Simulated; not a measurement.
# CH6ClPSi2: geometry optimisation

The task: find the minimum of CH6ClPSi2 nearest to the start.

Program: an electronic-structure code. Level of theory: RKS PBE0-D4/def2-SVP. These are calculated values, not measurements.

## 1. The starting structure

11 atoms, charge 0, spin multiplicity 1.

Atoms are counted from 1 here; the program's logs count them from 0.

Bond lengths: Cl1–Si2 2.089 Å, Si2–C3 1.896 Å, Si2–P5 2.297 Å, Si2–H6 1.502 Å, C3–Si4 1.914 Å, C3–H7 1.108 Å, C3–H8 1.112 Å, Si4–P5 2.313 Å, Si4–H9 1.503 Å, Si4–H10 1.504 Å, P5–H11 1.447 Å. Angles: Cl1–Si2–C3 115.0°, Cl1–Si2–P5 115.2°, Cl1–Si2–H6 107.8°, C3–Si2–P5 95.7°, C3–Si2–H6 112.3°, P5–Si2–H6 110.6°, Si2–C3–Si4 91.7°, Si2–C3–H7 118.2°, Si2–C3–H8 108.9°, Si4–C3–H7 119.3°, Si4–C3–H8 108.5°, H7–C3–H8 109.0°, C3–Si4–P5 94.7°, C3–Si4–H9 112.0°, C3–Si4–H10 115.7°, P5–Si4–H9 109.9°, P5–Si4–H10 114.4°, H9–Si4–H10 109.4° and more.

Coordinates:

```xyz
11
charge 0, multiplicity 1
Cl   -2.7517   -1.4578    0.2968
Si   -1.2967    0.0392    0.3591
C     0.4300   -0.5440    0.8825
Si    1.2658    0.5794   -0.4226
P    -0.6504    0.8618   -1.6864
H    -1.8146    1.1454    1.2335
H     0.7160   -0.4416    1.9482
H     0.5612   -1.6032    0.5722
H     1.6924    1.8982    0.1598
H     2.4180   -0.0336   -1.1700
H    -0.5044   -0.5006   -2.1523
```

## 2. Relaxation

Input file input.yaml:

```yaml
crystal:
  periodic: [false, false, false]
  atoms:
    - { symbol: Cl, position_ang: [-2.751702, -1.457827, 0.29675] }
    - { symbol: Si, position_ang: [-1.296654, 0.03921, 0.359057] }
    - { symbol: C, position_ang: [0.429996, -0.543953, 0.882499] }
    - { symbol: Si, position_ang: [1.265788, 0.579411, -0.422566] }
    - { symbol: P, position_ang: [-0.650436, 0.861796, -1.686395] }
    - { symbol: H, position_ang: [-1.814624, 1.145362, 1.233471] }
    - { symbol: H, position_ang: [0.715952, -0.441611, 1.948169] }
    - { symbol: H, position_ang: [0.561207, -1.60321, 0.572171] }
    - { symbol: H, position_ang: [1.692434, 1.898161, 0.159803] }
    - { symbol: H, position_ang: [2.417971, -0.033622, -1.170047] }
    - { symbol: H, position_ang: [-0.504432, -0.500616, -2.152312] }
basis:
  gaussian: { orbitals: def2-SVP }
hamiltonian:
  xc: pbe0
  dispersion: d4
output:
  forces: true
relax:
  f_tol: 0.003
  max_steps: 120
```

Command:

```sh
$ dft run input.yaml --threads 1 --pin off --max-ram 2560MiB --backend cpu --events-out ev --progress --plain --runs-dir out
```

What it wrote:

```text
Warning: RAYON_NUM_THREADS=1 ignored (pool sized by the plan → 1); use --threads N
The last accepted step is kept in <dir> (removed where the run ends without a failure and the disk answers)
Engine: dft, aarch64-unknown-linux-gnu
Functional definition: PBE0
  parameter a = 0.25
  parameter kappa = 0.804
  parameter beta = 0.06672455060314922
  exchange = (1 - a)*pbe_x(kappa = kappa, mu = beta*pi^2/3) + a*exact_x
  correlation = pbe_c(beta = beta)
1189 factors; integrals over basis functions are off by at most 4.2e-4 eV
mean field evaluation 1: about -38671.0808 eV, gradient 4.1e1 eV
mean field evaluation 2: about -38668.1223 eV, gradient 5.0e1 eV
mean field evaluation 4: about -38675.2131 eV, gradient 2.2e0 eV
mean field evaluation 8: about -38675.2328 eV, gradient 8.6e-2 eV
mean field -38675.23285403 eV, -1421.2885923712 hartree, gradient 3.8e-5 eV, S^2 0.000000; 0 other end points of the search recorded, 0 dependent functions left out
the calculation of the forces begins
reference -38675.23288146 eV, -1421.2885933794 hartree; 36, 36 occupied and 80, 80 virtual orbitals, 1189 factors
relax step   1: F+E_penalty+E_count = -38675.55758226 eV  Δ(F+E_penalty+E_count) = +0.000e0 eV  max|allowed force component| = 3.648e-1 eV/Å  Δτ_max = 0.0000 Å  (26 SCF iters, accepted)
these checks for a lower state are left out or cut short: starts, cluster_reference, orbital_swaps, neighbouring_geometries, increment
1189 factors; integrals over basis functions are off by at most 4.0e-4 eV
mean field evaluation 16: about -38675.2386 eV, gradient 1.5e0 eV
mean field -38675.24601090 eV, -1421.2890758774 hartree, gradient 3.2e-5 eV, S^2 0.000000; 0 other end points of the search recorded, 0 dependent functions left out
the calculation of the forces begins
reference -38675.24603831 eV, -1421.2890768847 hartree; 36, 36 occupied and 80, 80 virtual orbitals, 1189 factors
relax step   2: F+E_penalty+E_count = -38675.57229658 eV  Δ(F+E_penalty+E_count) = -1.471e-2 eV  max|allowed force component| = 1.018e-1 eV/Å  Δτ_max = 0.0224 Å  (26 SCF iters, accepted)
these checks for a lower state are left out or cut short: starts, cluster_reference, orbital_swaps, neighbouring_geometries, increment
1189 factors; integrals over basis functions are off by at most 4.0e-4 eV
mean field -38675.24694351 eV, -1421.2891101502 hartree, gradient 3.1e-5 eV, S^2 0.000000; 0 other end points of the search recorded, 0 dependent functions left out
the calculation of the forces begins
reference -38675.24697087 eV, -1421.2891111557 hartree; 36, 36 occupied and 80, 80 virtual orbitals, 1189 factors
relax step   3: F+E_penalty+E_count = -38675.57381498 eV  Δ(F+E_penalty+E_count) = -1.518e-3 eV  max|allowed force component| = 3.810e-2 eV/Å  Δτ_max = 0.0162 Å  (26 SCF iters, accepted)
these checks for a lower state are left out or cut short: starts, cluster_reference, orbital_swaps, neighbouring_geometries, increment
1189 factors; integrals over basis functions are off by at most 4.0e-4 eV
mean field -38675.24732362 eV, -1421.2891241189 hartree, gradient 1.3e-5 eV, S^2 0.000000; 0 other end points of the search recorded, 0 dependent functions left out
the calculation of the forces begins
reference -38675.24735099 eV, -1421.2891251248 hartree; 36, 36 occupied and 80, 80 virtual orbitals, 1189 factors
relax step   4: F+E_penalty+E_count = -38675.57409140 eV  Δ(F+E_penalty+E_count) = -2.764e-4 eV  max|allowed force component| = 9.508e-3 eV/Å  Δτ_max = 0.0071 Å  (23 SCF iters, accepted)
these checks for a lower state are left out or cut short: starts, cluster_reference, orbital_swaps, neighbouring_geometries, increment
1189 factors; integrals over basis functions are off by at most 4.0e-4 eV
mean field evaluation 32: about -38675.2436 eV, gradient 6.5e-2 eV
mean field -38675.24735335 eV, -1421.2891252114 hartree, gradient 2.3e-5 eV, S^2 0.000000; 0 other end points of the search recorded, 0 dependent functions left out
the calculation of the forces begins
reference -38675.24738072 eV, -1421.2891262173 hartree; 36, 36 occupied and 80, 80 virtual orbitals, 1189 factors
relax step   5: F+E_penalty+E_count = -38675.57410489 eV  Δ(F+E_penalty+E_count) = -1.350e-5 eV  max|allowed force component| = 3.346e-3 eV/Å  Δτ_max = 0.0014 Å  (20 SCF iters, accepted)
these checks for a lower state are left out or cut short: starts, cluster_reference, orbital_swaps, neighbouring_geometries, increment
1189 factors; integrals over basis functions are off by at most 4.0e-4 eV
mean field -38675.24737983 eV, -1421.2891261846 hartree, gradient 4.1e-5 eV, S^2 0.000000; 0 other end points of the search recorded, 0 dependent functions left out
the calculation of the forces begins
reference -38675.24740721 eV, -1421.2891271907 hartree; 36, 36 occupied and 80, 80 virtual orbitals, 1189 factors
relax step   6: F+E_penalty+E_count = -38675.57411993 eV  Δ(F+E_penalty+E_count) = -1.504e-5 eV  max|allowed force component| = 7.408e-3 eV/Å  Δτ_max = 0.0031 Å  (21 SCF iters, accepted)
these checks for a lower state are left out or cut short: starts, cluster_reference, orbital_swaps, neighbouring_geometries, increment
1189 factors; integrals over basis functions are off by at most 4.0e-4 eV
mean field -38675.24742301 eV, -1421.2891277714 hartree, gradient 1.3e-5 eV, S^2 0.000000; 0 other end points of the search recorded, 0 dependent functions left out
the calculation of the forces begins
reference -38675.24745041 eV, -1421.2891287783 hartree; 36, 36 occupied and 80, 80 virtual orbitals, 1189 factors
relax step   7: F+E_penalty+E_count = -38675.57414076 eV  Δ(F+E_penalty+E_count) = -2.083e-5 eV  max|allowed force component| = 7.669e-3 eV/Å  Δτ_max = 0.0089 Å  (22 SCF iters, accepted)
these checks for a lower state are left out or cut short: starts, cluster_reference, orbital_swaps, neighbouring_geometries, increment
1189 factors; integrals over basis functions are off by at most 4.0e-4 eV
mean field -38675.24740374 eV, -1421.2891270631 hartree, gradient 7.3e-6 eV, S^2 0.000000; 0 other end points of the search recorded, 0 dependent functions left out
the calculation of the forces begins
reference -38675.24743114 eV, -1421.2891280703 hartree; 36, 36 occupied and 80, 80 virtual orbitals, 1189 factors
relax step   8: F+E_penalty+E_count = -38675.57415262 eV  Δ(F+E_penalty+E_count) = -1.186e-5 eV  max|allowed force component| = 4.894e-3 eV/Å  Δτ_max = 0.0046 Å  (23 SCF iters, accepted)
these checks for a lower state are left out or cut short: starts, cluster_reference, orbital_swaps, neighbouring_geometries, increment
1189 factors; integrals over basis functions are off by at most 4.0e-4 eV
mean field -38675.24741906 eV, -1421.2891276263 hartree, gradient 2.3e-5 eV, S^2 0.000000; 0 other end points of the search recorded, 0 dependent functions left out
the calculation of the forces begins
reference -38675.24744647 eV, -1421.2891286336 hartree; 36, 36 occupied and 80, 80 virtual orbitals, 1189 factors
relax step   9: F+E_penalty+E_count = -38675.57415504 eV  Δ(F+E_penalty+E_count) = -2.423e-6 eV  max|allowed force component| = 3.799e-3 eV/Å  Δτ_max = 0.0017 Å  (20 SCF iters, accepted)
these checks for a lower state are left out or cut short: starts, cluster_reference, orbital_swaps, neighbouring_geometries, increment
1189 factors; integrals over basis functions are off by at most 4.0e-4 eV
mean field -38675.24743396 eV, -1421.2891281739 hartree, gradient 2.4e-5 eV, S^2 0.000000; 0 other end points of the search recorded, 0 dependent functions left out
the calculation of the forces begins
reference -38675.24746138 eV, -1421.2891291813 hartree; 36, 36 occupied and 80, 80 virtual orbitals, 1189 factors
relax step  10: F+E_penalty+E_count = -38675.57415639 eV  Δ(F+E_penalty+E_count) = -1.353e-6 eV  max|allowed force component| = 2.170e-3 eV/Å  Δτ_max = 0.0021 Å  (20 SCF iters, accepted)
1189 factors; integrals over basis functions are off by at most 4.0e-4 eV
mean field evaluation 64: about -38675.1578 eV, gradient 5.2e0 eV
mean field -38675.24743396 eV, -1421.2891281739 hartree, gradient 2.4e-5 eV, S^2 0.000000; 1 other end points of the search recorded, 0 dependent functions left out
the calculation of the forces begins
reference -38675.24746138 eV, -1421.2891291813 hartree; 36, 36 occupied and 80, 80 virtual orbitals, 1189 factors
Total energy: -38675.57418380 eV, -1421.3011360091 hartree
Atom 0 at    -2.719030    -1.457106     0.281056 Å, force    -0.000242    -0.000363    -0.000082 eV/Å
Atom 1 at    -1.289118     0.041230     0.360371 Å, force     0.000051    -0.001122    -0.000721 eV/Å
Atom 2 at     0.426445    -0.533607     0.880221 Å, force     0.000452     0.001616     0.000785 eV/Å
Atom 3 at     1.263310     0.572534    -0.420967 Å, force     0.001089    -0.002170    -0.001717 eV/Å
Atom 4 at    -0.644031     0.858570    -1.667568 Å, force     0.000000     0.001259     0.000222 eV/Å
Atom 5 at    -1.818150     1.128458     1.230940 Å, force     0.000272    -0.000101     0.000261 eV/Å
Atom 6 at     0.712502    -0.426619     1.937069 Å, force     0.000254    -0.000237     0.000887 eV/Å
Atom 7 at     0.555188    -1.587855     0.579597 Å, force    -0.000857     0.001513    -0.001214 eV/Å
Atom 8 at     1.694069     1.881126     0.153572 Å, force    -0.000134     0.000088     0.000509 eV/Å
Atom 9 at     2.399607    -0.046797    -1.165284 Å, force    -0.001338     0.000366     0.000622 eV/Å
Atom 10 at    -0.515291    -0.486834    -2.148406 Å, force     0.000453    -0.000850     0.000448 eV/Å
Dipole moment:     0.366437    -0.077662     0.205785 e Å
```

It took 71 s on 1 thread of Arm Neoverse V2, shared host; peak memory 0.28 GiB.

The steps of the relaxation:

```
step  energy from step 1 (eV)  largest force component (eV/Å)
   1                   0.0000                          0.3648
   2                  -0.0147                          0.1018
   3                  -0.0162                          0.0381
   4                  -0.0165                          0.0095
   5                  -0.0165                          0.0033
   6                  -0.0165                          0.0074
   7                  -0.0166                          0.0077
   8                  -0.0166                          0.0049
   9                  -0.0166                          0.0038
  10                  -0.0166                          0.0022
```

Close pairs (by a distance rule), those that changed most:

```
   bond  before (Å)  after (Å)  change (Å)
 Si2–P5       2.297      2.280      -0.018
 Si4–P5       2.313      2.296      -0.016
Cl1–Si2       2.089      2.073      -0.016
 Si2–C3       1.896      1.883      -0.014
 P5–H11       1.447      1.435      -0.013
 Si2–H6       1.502      1.490      -0.012
 C3–Si4       1.914      1.902      -0.012
Si4–H10       1.504      1.493      -0.011
```

## 3. Outcome

```
             quantity      value
        energy gained  0.0166 eV
root mean square move    0.019 Å
        dipole moment     2.05 D
```

What this shows: Bond lengths: Cl1–Si2 2.073 Å, Si2–C3 1.883 Å, Si2–P5 2.280 Å, Si2–H6 1.490 Å, C3–Si4 1.902 Å, C3–H7 1.100 Å, C3–H8 1.104 Å, Si4–P5 2.296 Å, Si4–H9 1.493 Å, Si4–H10 1.493 Å, P5–H11 1.435 Å. Angles: Cl1–Si2–C3 114.7°, Cl1–Si2–P5 114.9°, Cl1–Si2–H6 107.8°, C3–Si2–P5 95.6°, C3–Si2–H6 112.6°, P5–Si2–H6 111.0°, Si2–C3–Si4 92.0°, Si2–C3–H7 118.2°, Si2–C3–H8 108.8°, Si4–C3–H7 119.1°, Si4–C3–H8 108.5°, H7–C3–H8 108.9°, C3–Si4–P5 94.5°, C3–Si4–H9 111.9°, C3–Si4–H10 115.8°, P5–Si4–H9 109.8°, P5–Si4–H10 114.4°, H9–Si4–H10 109.6° and more. No frequencies were computed here.
